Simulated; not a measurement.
# Ga2AsN (ordered alloy on wurtzite lattice): from bands to localised orbitals, part 4 of 4

Where do the localised orbitals of Ga2AsN (ordered alloy on wurtzite lattice) sit, how far are they spread, and how do the settings change that? Plan: PBE, anion s p, 6×6×4; PBE, anion s p, 6×6×2; PBE, anion s p, 12×12×4; PBE, anion p, 6×6×4; PBE, all s p, disentangled, 6×6×4; PBE, cation s and anion p, disentangled, 6×6×4; r2SCAN, anion s p, 6×6×4; r2SCAN, anion p, 6×6×4; r2SCAN, all s p, disentangled, 6×6×4 (level, trial orbitals, Wannier mesh).

Plane waves, PAW. Earlier steps stand in the parts before.

## (10) r2SCAN, all s p, disentangled, 6×6×4

Contents of input.yaml:

```yaml
crystal:
  lattice:
    - [3.5830262622, 0.0, 0.0]
    - [-1.7915131311, 3.1029917655, 0.0]
    - [0.0, 0.0, 6.0045419945]
  atoms:
    - { symbol: "N", position: [0.6666666667, 0.3333333333, -0.0015673629] }
    - { symbol: As, position: [0.3333333333, 0.6666666667, 0.4933170943] }
    - { symbol: Ga, position: [0.6666666667, 0.3333333333, 0.6736064416] }
    - { symbol: Ga, position: [0.3333333333, 0.6666666667, 0.0846438269] }
kpoints:
  mp_grid: { grid: [6, 6, 4] }
  band_path:
    path:
      - [[0.0, 0.0, 0.0], [0.5, 8.641095690827e-17, -5.753684213707e-18], [0.3333333333333, 0.3333333333333, -3.835789475804e-18], [0.0, 0.0, 0.0], [-7.80079729412e-35, 3.90039864706e-35, 0.5], [0.5, 8.692230103649e-17, 0.5], [0.3333333333333, 0.3333333333333, 0.5], [-7.80079729412e-35, 3.90039864706e-35, 0.5]]
      - [[0.5, 8.692230103649e-17, 0.5], [0.5, 8.641095690827e-17, -5.753684213707e-18]]
      - [[0.3333333333333, 0.3333333333333, 0.5], [0.3333333333333, 0.3333333333333, -3.835789475804e-18]]
    npoints: 10
hamiltonian:
  xc: r2scan
scf:
  occupations: { method: fermi_dirac, width: 0.02 }
  n_extra_bands: 16
output:
  forces: false
  stress: false
  eigenvalues: true
  wannier:
    kmesh: [6, 6, 4]
    projections:
      - { species: "N", l: s, shell: 2 }
      - { species: "N", l: p, shell: 2 }
      - { species: As, l: s, shell: 4 }
      - { species: As, l: p, shell: 4 }
      - { species: Ga, l: s, shell: 4 }
      - { species: Ga, l: p, shell: 4 }
    minimise: true
    write_hr: true
    conv_tol: 1.0e-08
    max_iter: 3000
    disentanglement: { window: [-15.91, 26.09], frozen_window: [2.09, 11.59] }
```

The run is started by

```console
$ dft run input.yaml --threads 4 --pin off --max-ram 3686MiB --backend cpu --events-out ev --progress --plain --runs-dir out
```

Standard output:

```text
Warning: RAYON_NUM_THREADS=4 ignored (pool sized by the plan → 4); use --threads N
scf.n_extra_bands = 16 over 23 filled bands (N_el = 46.0): the run solves 39 bands
Engine: dft, aarch64-unknown-linux-gnu
Pseudopotentials: kind: paw
Pseudopotential: N, paw, valence charge 5, recommended cutoff 500 eV (meta_gga), N.paw
Pseudopotential: As, paw, valence charge 15, recommended cutoff 500 eV (meta_gga), As.paw
Pseudopotential: Ga, paw, valence charge 13, recommended cutoff 500 eV (meta_gga), Ga.paw
Functional definition: r2SCAN
  parameter k0 = 0.174
  parameter k1 = 0.065
  parameter a1 = 4.9479
  exchange = r2scan_x(k0 = k0, k1 = k1, a1 = a1)
  correlation = r2scan_c
Crystal: 4 atoms, lattice volume = 66.759 Å³
Basis set: ecut = 500 eV, 1689 PW (Γ), exchange–correlation on 108×108×180 points (64 copies of the dense FFT grid, shifted against one another)
Bands: 39, of which v1, the nominal top of the filled ones, is band 23 counted from 1 (22 counted from 0)
Symmetry: 6 space group operations
Space group: P3m1 (ITA 156), of the structure as read, at distance tolerance 4.1e-5 Å
k-points: 24 of 144 (time reversal used)
Non-local potential: N, projectors of the file, l = 0: 2, l = 1: 2, l = 2: 1
Non-local potential: As, projectors of the file, l = 0: 2, l = 1: 2, l = 2: 3, l = 3: 1
Non-local potential: Ga, projectors of the file, l = 0: 2, l = 1: 2, l = 2: 3, l = 3: 1
PAW form: soft (Blöchl's): semilocal exchange-correlation on the pseudo side does not see the compensation charge
PAW frozen core: N, regenerated for the run's functional (the file was generated under x = pbe(κ = 0.804, μ = 0.2195149727645171), c = pbe(β = 0.06672455060314922))
PAW frozen core: As, regenerated for the run's functional (the file was generated under x = pbe(κ = 0.804, μ = 0.2195149727645171), c = pbe(β = 0.06672455060314922))
PAW frozen core: Ga, regenerated for the run's functional (the file was generated under x = pbe(κ = 0.804, μ = 0.2195149727645171), c = pbe(β = 0.06672455060314922))
PAW one-centre angular grid: N, 302 points (default); XC on 160 Gauss nodes
PAW one-centre angular grid: As, 590 points (default); XC on 160 Gauss nodes
PAW one-centre angular grid: Ga, 590 points (default); XC on 160 Gauss nodes
Initial density: superposition of atomic densities (neutral atoms: chi_scale 0, normalization atom), corrected by the library's trained network
Initial wavefunctions: pseudopotential atomic-orbital guess
Functional: x = r2scan, c = r2scan; τ floored in thin density (d = 2e-4 eV/Å³)
SCF iter   1: F=—  HF=-12830.509697 eV  |F-HF|=—  |Δ(HF+E_count)|=         —  Δρ=9.86e-3  dr2=3.21e-2  dr2_τ=4.91e-2  ethr=1.77e-3  ⟨swp⟩=6.0  Hψ=4397  notcnv=0  defer=54
preconditioner: auto → LDOS  [insulator: Δε(μ)=0.102 eV  Ē_g=21.929 eV  σ=0.020 eV  W_gap=0.80  n_scr=22 (ndim 8)  ℏωp=27.3 eV  f_vac=0.033  D(μ)=0.65/eV (n_scr^D=2)  ε∞_Penn≈2.5  β→1.0]
SCF iter   2: F=—  HF=-12830.573698 eV  |F-HF|=—  |Δ(HF+E_count)|=   6.40e-2  Δρ=7.64e-3  dr2=3.10e-2  dr2_τ=9.89e-4  ethr=6.98e-5  ⟨swp⟩=3.0  Hψ=2024  notcnv=0  defer=210
SCF iter   3: F=—  HF=-12830.542890 eV  |F-HF|=—  |Δ(HF+E_count)|=   3.08e-2  Δρ=1.76e-3  dr2=1.63e-3  dr2_τ=1.51e-5  ethr=6.73e-5  ⟨swp⟩=2.8  Hψ=1516  notcnv=0  defer=210
SCF iter   4: F=—  HF=-12830.542359 eV  |F-HF|=—  |Δ(HF+E_count)|=   5.31e-4  Δρ=5.66e-4  dr2=6.01e-4  dr2_τ=2.88e-5  ethr=3.55e-6  ⟨swp⟩=2.0  Hψ=1454  notcnv=0  defer=210
SCF iter   5: F=—  HF=-12830.542088 eV  |F-HF|=—  |Δ(HF+E_count)|=   2.70e-4  Δρ=1.29e-4  dr2=1.31e-5  dr2_τ=1.63e-6  ethr=1.31e-6  ⟨swp⟩=2.0  Hψ=1437  notcnv=0  defer=210
SCF iter   6: F=—  HF=-12830.542086 eV  |F-HF|=—  |Δ(HF+E_count)|=   2.02e-6  Δρ=3.77e-5  dr2=7.59e-7  dr2_τ=2.83e-8  ethr=2.85e-8  ⟨swp⟩=2.0  Hψ=1275  notcnv=0  defer=210
SCF iter   7: F=-12830.542086 eV  HF=-12830.542086 eV  |F-HF|=2.05e-8  |Δ(HF+E_count)|=   1.32e-8  Δρ=1.39e-5  dr2=8.00e-8  dr2_τ=5.93e-9  ethr=2.17e-10  ⟨swp⟩=9.1  Hψ=4641  notcnv=0
SCF 1 converged in 7 iterations: F = -12830.542086 eV  dr2 = 8.00e-8
NSCF: frozen V_eff on 93 k-points
NSCF: frozen V_eff on 26 k-points
the Wannier pass solved 26 of the 144 points of its mesh, and has the states at the others by symmetry: states obtained by the crystal's operations at points that were solved too leave a residual of 3.98e-13 eV (read by the count's bands and the next), within 5.56e-6 eV
NSCF: frozen V_eff on 26 k-points
the Wannier pass solved 26 of the 144 points of its mesh, and has the states at the others by symmetry: states obtained by the crystal's operations at points that were solved too leave a residual of 4.08e-13 eV (read by the count's bands and the next), within 5.56e-6 eV
SCF converged after 7 iterations
Free energy (F): -12830.542086 eV
Harris-Foulkes:  -12830.542086 eV  (|F-HF|=2.05e-8)
Internal energy: -12830.541331 eV  (E = F + TS)
E sigma→0 (E₀):  -12830.541709 eV
Entropy (-TS):   -0.000755 eV (-0.189 meV/atom)
Fermi energy:    9.816192 eV
--- Per-component energies (eV) ---
  E_band       = -339.697939
  E_kinetic    = 462.685738
  E_local      = -5857.453805  (includes V_loc(G=0)·N_el)
  E_nonlocal   = 232.559591
  E_hartree    = 2874.856557
  E_xc         = -257.903160
  E_vxc        = -286.989994  (∫ρ·V_xc dr)
  E_paw        = -5987.732922  (= ΣΔE_a)
  E_vpaw       = -655.621389  (= ΣTr[D̂ρ^β])
  E_aug_tail   = -0.000078  (compensation charges beyond the density's cutoff)
  E_vtau       = 15.408899  (kinetic-family band-sum trace: ∫τ·v_τ [+ j·A + Jᵃ·Aᵃ] dr)
  E_ewald      = -4294.760140
  E_core_change = -2.793112  (= ΣΔE_core)
  E_smearing   = -0.000755  (= −TS)
  E_closure    = -0.000000  (closes the sum)
  Σ components = -12830.542086   (vs F -12830.542086, Δ=0.00e0)
--- Band table (eV; the first three rows and the last of 24) ---
  k-point 0: bands = ["-26.3523", "-26.3455", "-26.3455", "-26.3166", "-26.3166", "-7.5241", "-6.4396", "-6.4396", "-6.4152", "-6.3605", "-6.3605", "-5.9079", "-5.9079", "-5.7609", "-5.7609", "-5.6897", "-3.4743", "1.6054", "6.6546", "6.6546", "7.9151", "8.2564", "10.0940", "10.0940", "13.5123", "15.0234", "15.0234", "15.5657", "17.1165", "17.1165", "18.0148", "19.5508", "19.9200", "19.9200", "21.0315", "22.4700", "22.4700", "22.8511", "26.4184"]
  k-point 1: bands = ["-26.3523", "-26.3455", "-26.3455", "-26.3166", "-26.3166", "-7.5107", "-6.4395", "-6.4395", "-6.3859", "-6.3609", "-6.3609", "-5.9075", "-5.9075", "-5.7612", "-5.7612", "-5.6247", "-3.7941", "2.3721", "6.2041", "6.6831", "6.6831", "9.5307", "10.0281", "10.0281", "13.7545", "14.4229", "15.1668", "15.1668", "16.6247", "16.6247", "18.3437", "19.7735", "20.6685", "20.6685", "21.6502", "23.2532", "23.2532", "23.3105", "25.8705"]
  k-point 2: bands = ["-26.3523", "-26.3455", "-26.3455", "-26.3166", "-26.3166", "-7.4975", "-6.4394", "-6.4394", "-6.3614", "-6.3614", "-6.3572", "-5.9071", "-5.9071", "-5.7614", "-5.7614", "-5.5314", "-4.1120", "3.8879", "4.4101", "6.7125", "6.7125", "9.9618", "9.9618", "10.1793", "13.3696", "14.2921", "15.4534", "15.4534", "16.0642", "16.0642", "17.9739", "20.2343", "21.7761", "21.7761", "21.7833", "23.8375", "23.8375", "24.6366", "24.9363"]
  k-point 23: bands = ["-26.3485", "-26.3467", "-26.3460", "-26.3136", "-26.3133", "-7.3709", "-6.4840", "-6.4209", "-6.3795", "-6.3268", "-6.0687", "-6.0021", "-5.8601", "-5.7957", "-5.7912", "-4.6523", "-1.3053", "1.9314", "2.3204", "4.1209", "5.1398", "6.2850", "7.4633", "12.1993", "12.5787", "13.3462", "14.4299", "15.9801", "18.5650", "18.8409", "19.1468", "20.2903", "20.5344", "21.2920", "25.1109", "25.2104", "26.8280", "28.5149", "29.4282"]
Wannier search: line search 1 of at most 3000: gauge-dependent spread (as the search counts it) 8.8687166 Å², largest recent change 4.1e0 Å² and fall left 2.8e-2 Å² against conv_tol 1.0e-8 Å², 0 stops escaped
```

It took 15 s on 4 threads of Arm Neoverse V2, shared host; peak memory 0.63 GiB.

The windows are typed on the program's own energy scale, on which the last band filled by count tops at 10.09 eV (the bands overlap, so it is not filled everywhere).

The head of wannier.spreads.toml:

```toml
omega_i_ang2 = 19.89207814920678
omega_d_ang2 = 0.057294558330761615
omega_od_ang2 = 2.683190469944653
omega_total_ang2 = 22.632563177482197
least_projectability = 0.691775537740412
b_vectors_match_mmn = true
n_iter = 72
converged = true
rejected_fitted_steps = 1
dis_converged = true
dis_n_iter = 255
dis_n_moved = 0
dis_level_miss = 0.0038886977380326697
```

The functions (centres in Å, on-site energies from the highest level of the last filled band):

```csv
n,x,y,z,spread (Å²),on-site (eV),nearest atoms,distance (Å)
1,1.792,1.034,-0.444,0.833,-6.783,N1,0.43
2,1.791,1.326,0.106,0.754,-4.690,N1,0.31
3,2.044,0.888,0.106,0.754,-4.690,N1,0.31
4,1.539,0.888,0.106,0.754,-4.690,N1,0.31
5,0.548,2.385,2.740,1.489,-1.719,As2,0.67
6,0.000,2.069,3.586,1.596,-1.640,As2,0.62
7,-0.548,2.385,2.740,1.489,-1.719,As2,0.67
8,0.000,1.436,2.740,1.489,-1.719,As2,0.67
9,1.083,0.625,4.251,1.758,1.661,Ga3,0.84
10,-0.672,2.457,0.769,1.554,2.325,Ga4,0.82
11,1.792,1.034,3.148,1.891,1.909,Ga3,0.90
12,2.500,0.625,4.251,1.758,1.661,Ga3,0.84
13,1.792,1.852,4.251,1.758,1.661,Ga3,0.84
14,0.000,2.069,-0.265,1.646,1.807,Ga4,0.77
15,0.672,2.457,0.769,1.554,2.325,Ga4,0.82
16,0.000,1.292,0.769,1.554,2.325,Ga4,0.82
```

Along the path each interpolated band stays within 0.46, 0.07, 0.00, 0.01, 0.00, 0.01, 0.01, 0.01, 0.28, 0.48, 0.60, 0.66 and so on, 0.99 at most for the rest, eV of the nearest computed level, from the lowest band up; bands outside the frozen window needn't match, and between the mesh's points a coarse mesh lets the others stray too.

## (11) Comparison

```csv
run,functions,total spread (Å²),invariant part (Å²),mean spread (Å²),largest miss of a band (eV),time
"PBE, anion s p, 6×6×4",8,16.227,15.328,2.028,0.38,4.8 s
"PBE, anion s p, 6×6×2",8,15.470,14.466,1.934,0.63,3.9 s
"PBE, anion s p, 12×12×4",8,17.432,16.594,2.179,0.38,9.5 s
"PBE, anion p, 6×6×4",6,14.808,14.212,2.468,0.41,4.9 s
"PBE, all s p, disentangled, 6×6×4",16,21.922,19.294,1.370,0.97,9.7 s
"PBE, cation s and anion p, disentangled, 6×6×4",8,20.251,18.433,2.531,0.97,8.8 s
"r2SCAN, anion s p, 6×6×4",8,15.303,14.424,1.913,0.29,8.8 s
"r2SCAN, anion p, 6×6×4",6,14.418,13.860,2.403,0.24,8.8 s
"r2SCAN, all s p, disentangled, 6×6×4",16,22.633,19.892,1.415,0.99,15 s
```

## (12) What came out

The summary covers parts 1 to 4.

| quantity | value |
| --- | --- |
| total spread, PBE, anion s p, 6×6×4 | 16.23 Å² over 8 functions |
| total spread, PBE, anion s p, 6×6×2 | 15.47 Å² over 8 functions |
| total spread, PBE, anion s p, 12×12×4 | 17.43 Å² over 8 functions |
| total spread, PBE, anion p, 6×6×4 | 14.81 Å² over 6 functions |
| total spread, PBE, all s p, disentangled, 6×6×4 | 21.92 Å² over 16 functions |
| total spread, PBE, cation s and anion p, disentangled, 6×6×4 | 20.25 Å² over 8 functions |
| total spread, r2SCAN, anion s p, 6×6×4 | 15.30 Å² over 8 functions |
| total spread, r2SCAN, anion p, 6×6×4 | 14.42 Å² over 6 functions |
| total spread, r2SCAN, all s p, disentangled, 6×6×4 | 22.63 Å² over 16 functions |
| centres of the first set | 0.30 to 0.90 Å from the nearest atom |

In words: With PBE, anion s p, 6×6×4 the 8 functions move off the atoms, with a mean spread of 2.03 Å²; 94 % of the total is gauge invariant. The total spread goes from 15.47 Å² on 6×6×2 to 17.43 Å² on 12×12×4: finite differences in k understate it on coarse meshes, while the largest miss of a band goes from 0.63 to 0.38 eV. On one set and mesh the functional gives 16.23 (PBE), 15.30 (r2SCAN) Å². The disentangled models miss some band by up to 1.0 eV, which may lie outside their frozen windows.
